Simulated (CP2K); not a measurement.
# BHIF (SMILES FBI): levels of theory compared

Wanted: a comparison of 3 runs (AM1, PM3, GFN2-xTB) of BHIF. 

Program for the calculation: CP2K 2026.2.

## (1) Starting point

BHIF: 4 atoms, total charge 0, spin state singlet. SMILES: `FBI`. Geometry: relaxed at GFN2-xTB.

Bond lengths: F1–B2 1.302 Å, B2–I3 2.094 Å, B2–H4 1.169 Å. Angles: F1–B2–I3 118.9°, F1–B2–H4 118.9°, I3–B2–H4 122.2°.

## (2) A single-point energy at AM1 (run 1)

File calc.inp:

```
&force_eval
  method QS
  &dft
    &qs
      method AM1
      eps_default 1.0E-10
      &se
        &coulomb
          cutoff [angstrom] 50
          rc_range [angstrom] 0
        &end coulomb
        &exchange
          cutoff [angstrom] 50
          rc_range [angstrom] 0
        &end exchange
      &end se
    &end qs
    &poisson
      periodic NONE
      poisson_solver ANALYTIC
    &end poisson
    # self-consistent field
    &scf
      scf_guess ATOMIC
      eps_scf 1.0E-06
      max_scf 25
      &ot
        minimizer CG
        preconditioner FULL_ALL
        stepsize 0.3
      &end ot
      &outer_scf
        eps_scf 1.0E-06
        max_scf 2
      &end outer_scf
    &end scf
    &print
      &moments
        periodic F
        reference COM
        max_moment 1
      &end moments
      &mo_cubes
        nlumo 5
        nhomo -1
        write_cube F
      &end mo_cubes
      &hirshfeld OFF
      &end hirshfeld
    &end print
  &end dft
  &subsys
    &cell
      abc 14.8 13.7 13.6
      periodic NONE
    &end cell
    &coord
      SCALED T
      F    0.47035608   0.56069124   0.44210037
      B    0.47189797   0.49721971   0.51331360
      I    0.59625473   0.43930876   0.55789963
      H    0.40374527   0.47451168   0.55027904
    &end coord
  &end subsys
&end force_eval
&global
  project calc
  run_type ENERGY
  print_level MEDIUM
&end global
```

Launch:

```console
$ OMP_NUM_THREADS=1 cp2k.psmp -i calc.inp -o calc.out
```

Log:

```text
CP2K| version string:                                       CP2K version 2026.2
[...]
 GLOBAL| Method name                                                        CP2K
[...]
 GLOBAL| Run type                                                         ENERGY
[...]
                             - Atoms:                                          4
[...]
                             - Spherical basis functions:                     13
[...]
 Number of electrons:                                                         18
[...]
     1 OT CG       0.30E+00    0.0     0.34161130       -31.6247514154 -3.16E+01
[...]
     1 OT CG       0.30E+00    0.0     0.00000094       -33.7201418154 -4.84E-11
  *** SCF run converged in     1 steps ***
  Core-core repulsion energy [eV]:                            648.91562868920198
  Core Hamiltonian energy [eV]:                             -1519.46275560610025
  Two-electron integral energy [eV]:                          -94.04919143984593
  Electronic energy [eV]:                                   -1566.48735132602337
  Total energy [eV]:                                         -917.57172263682128
  Atomic reference energy [eV]:                               914.33809488351824
  Heat of formation [kcal/mol]:                               -74.56923338370773
[...]
 SE_DIPOLE| Moment [Debye]          1.46439865      -0.30057806       0.11339063
 SE_DIPOLE| Derivative [a.u.]       0.00000000       0.00000000       0.00000000
 *** WARNING in qs_scf_post_se.F:140 :: Printing of MO cube files not ***
 *** implemented for Semi-Empirical method.                           ***
 ENERGY| Total FORCE_EVAL ( QS ) energy [hartree]            -33.720141815416788
[...]
```

Wall time 0.48 s (1 thread of Arm Neoverse V1, shared host).

## (3) Energy and forces at PM3 (run 2)

File job.inp:

```
&force_eval
  method QUICKSTEP
  &dft
    charge 0
    multiplicity 1
    &qs
      method PM3
      eps_default 1.0E-10
      &se
        &coulomb
          cutoff [angstrom] 50
          rc_range [angstrom] 0
        &end
        &exchange
          cutoff [angstrom] 50
          rc_range [angstrom] 0
        &end
      &end
    &end
    &poisson
      periodic NONE
      poisson_solver ANALYTIC
    &end
    &scf
      scf_guess ATOMIC
      eps_scf 1.0E-06
      max_scf 25
      &ot ON
        minimizer CG
        preconditioner FULL_SINGLE_INVERSE
        stepsize 0.02
      &end
      &outer_scf
        eps_scf 1.0E-06
        max_scf 2
      &end
    &end
    &print
      &moments
        periodic F
        reference COM
        max_moment 1
      &end
      &mo_cubes
        nlumo 5
        nhomo -1
        write_cube F
      &end
      &hirshfeld OFF
      &end
    &end
  &end
  &subsys
    &cell
      abc [angstrom] 18.8 17.7 17.6
      periodic NONE
    &end
    &coord
      F     -0.225070     0.928290    -1.003650
      B     -0.202250     0.058730    -0.035150
      I      1.638230    -0.734650     0.571220
      H     -1.210910    -0.252370     0.467580
    &end
    &topology
      &center_coordinates
      &end
    &end
  &end
  &print
    &forces ON
    &end
  &end
&end
&global
  project_name job
  run_type ENERGY_FORCE
  print_level MEDIUM
&end
```

Launch:

```console
$ OMP_NUM_THREADS=1 cp2k.psmp -i job.inp -o job.out
```

Log:

```text
CP2K| version string:                                       CP2K version 2026.2
[...]
 GLOBAL| Method name                                                        CP2K
[...]
 GLOBAL| Run type                                                   ENERGY_FORCE
[...]
                             - Atoms:                                          4
[...]
                             - Spherical basis functions:                     13
[...]
 Number of electrons:                                                         18
[...]
     1 OT CG       0.20E-01    0.0     0.27238282       -28.2741758215 -2.83E+01
[...]
     7 OT CG       0.31E+00    0.0     0.00000039       -29.5507002787 -2.12E-11
  *** SCF run converged in     7 steps ***
  Core-core repulsion energy [eV]:                            606.44755489531588
  Core Hamiltonian energy [eV]:                             -1392.16345896370422
  Two-electron integral energy [eV]:                          -36.79908888879090
  Electronic energy [eV]:                                   -1410.56300340809958
  Total energy [eV]:                                         -804.11544851278370
  Atomic reference energy [eV]:                               801.08594348351801
  Heat of formation [kcal/mol]:                               -69.86205116951756
[...]
 SE_DIPOLE| Moment [Debye]          2.84327820      -0.94137617       0.62059222
 SE_DIPOLE| Derivative [a.u.]       0.00000000       0.00000000       0.00000000
 *** WARNING in qs_scf_post_se.F:140 :: Printing of MO cube files not ***
 *** implemented for Semi-Empirical method.                           ***
 ENERGY| Total FORCE_EVAL ( QS ) energy [hartree]            -29.550700278668536
[...]
```

Wall time 0.52 s (1 thread of Arm Neoverse V1, shared host).

## (4) Energy and gradient at GFN2-xTB (run 3)

File run.py:

```python
import numpy as np
from ase import Atoms
from ase.calculators.cp2k import CP2K

atoms = Atoms(['F', 'B', 'I', 'H'],
              positions=[(-0.225070, 0.928290, -1.003650),
                         (-0.202250, 0.058730, -0.035150),
                         (1.638230, -0.734650, 0.571220),
                         (-1.210910, -0.252370, 0.467580)])
atoms.set_cell([18.8, 17.7, 17.6])
atoms.center()
inp = """
&FORCE_EVAL
 METHOD QS
 &DFT
  &QS
   METHOD XTB
   EPS_DEFAULT 1.0E-10
   &XTB
    GFN_TYPE TBLITE
    &TBLITE
     METHOD GFN2
    &END TBLITE
    CHECK_ATOMIC_CHARGES F
   &END XTB
  &END QS
  ! no periodic images
  &POISSON
   PERIODIC NONE
   POISSON_SOLVER ANALYTIC
  &END POISSON
  ! SCF settings
  &SCF
   SCF_GUESS ATOMIC
   EPS_SCF 1.0E-07
   MAX_SCF 98
   ADDED_MOS 4
   MAX_DIIS 8
   &DIAGONALIZATION
    ALGORITHM STANDARD
   &END DIAGONALIZATION
   &MIXING
    METHOD DIRECT_P_MIXING
    ALPHA 0.8
   &END MIXING
   &SMEAR ON
    METHOD FERMI_DIRAC
    ELECTRONIC_TEMPERATURE [K] 300
   &END SMEAR
  &END SCF
  ! extra output
  &PRINT
   &MOMENTS
    PERIODIC F
    REFERENCE COM
    MAX_MOMENT 1
   &END MOMENTS
   &MO ON
    ENERGIES T
    OCCUPATION_NUMBERS T
    NDIGITS 6
    &EACH
     QS_SCF 0
    &END EACH
    ADD_LAST NUMERIC
   &END MO
   &HIRSHFELD OFF
   &END HIRSHFELD
  &END PRINT
 &END DFT
 &SUBSYS
 &END SUBSYS
&END FORCE_EVAL
"""
cp2k = CP2K(command="cp2k.psmp -s", label="gas", inp=inp, basis_set=None, basis_set_file=None, potential_file=None, pseudo_potential=None, xc=None, cutoff=None, max_scf=None, charge=None, uks=False,
            force_eval_method=None, print_level="LOW", poisson_solver=None, stress_tensor=False)
atoms.calc = cp2k
e = atoms.get_potential_energy()
f = atoms.get_forces()
print(f"energy = {e:.6f} eV")
print("forces (eV/angstrom):")
for s, v in zip(atoms.get_chemical_symbols(), f):
    print(f"{s:2s} {v[0]:10.5f} {v[1]:10.5f} {v[2]:10.5f}")
```

Launch:

```console
$ OMP_NUM_THREADS=1 python run.py
```

Log:

```text
energy = -282.111358 eV
forces (eV/angstrom):
F     0.00137   -0.00405    0.00314
B     0.00385    0.00188    0.00062
I    -0.00636    0.00280   -0.00292
H     0.00115   -0.00063   -0.00084
```

gas.out:

```text
CP2K| version string:                                       CP2K version 2026.2
 CP2K| Input file name                                                   gas.inp

[... 85 lines left out ...]
  Step     Update method      Time    Convergence         Total energy    Change
[... 26 lines left out ...]
  Self-consistent dispersion energy:                           -0.00161934653099
[... 6 lines left out ...]
  Total energy (extrapolated to T->0):                        -10.36740209392852
[... 5 lines left out ...]
 TB_DIPOLE| Derivative [a.u.]       0.00000000       0.00000000       0.00000000
[... 39 lines left out ...]
 -------------------------------------------------------------------------------
```

Run time: 0.86 s. Hardware: 1 thread of Arm Neoverse V1, shared host.

## (5) Overview of the runs

```tsv
run	level	task	cell	energy (Eh)	dipole moment (D)	heat of formation (kcal/mol)	wall time
1	AM1	energy	(14.8, 13.7, 13.6)	-33.720142	1.50	-74.6	0.48 s
2	PM3	gradient	(18.8, 17.7, 17.6)	-29.550700	3.06	-69.9	0.52 s
3	GFN2-xTB	gradient	(18.8, 17.7, 17.6)	-10.367402	0.96	–	0.86 s
```

## (6) Results

| quantity | value |
| --- | --- |
| run 3: total energy | -10.36740 Eh |
| run 3: dipole moment (from atomic charges alone) | 0.96 D |
| run 3: HOMO energy | -11.88 eV |
| run 3: LUMO energy | -7.78 eV |
| run 3: HOMO–LUMO gap | 4.09 eV |

The dipole moment (its size) runs from 0.96 D (GFN2-xTB) to 3.06 D (PM3). Some of these are taken from atomic charges alone. Force-field and semi-empirical energies have zeros of their own, so their totals don't compare. All runs together took 1.9 s, the longest 0.86 s.
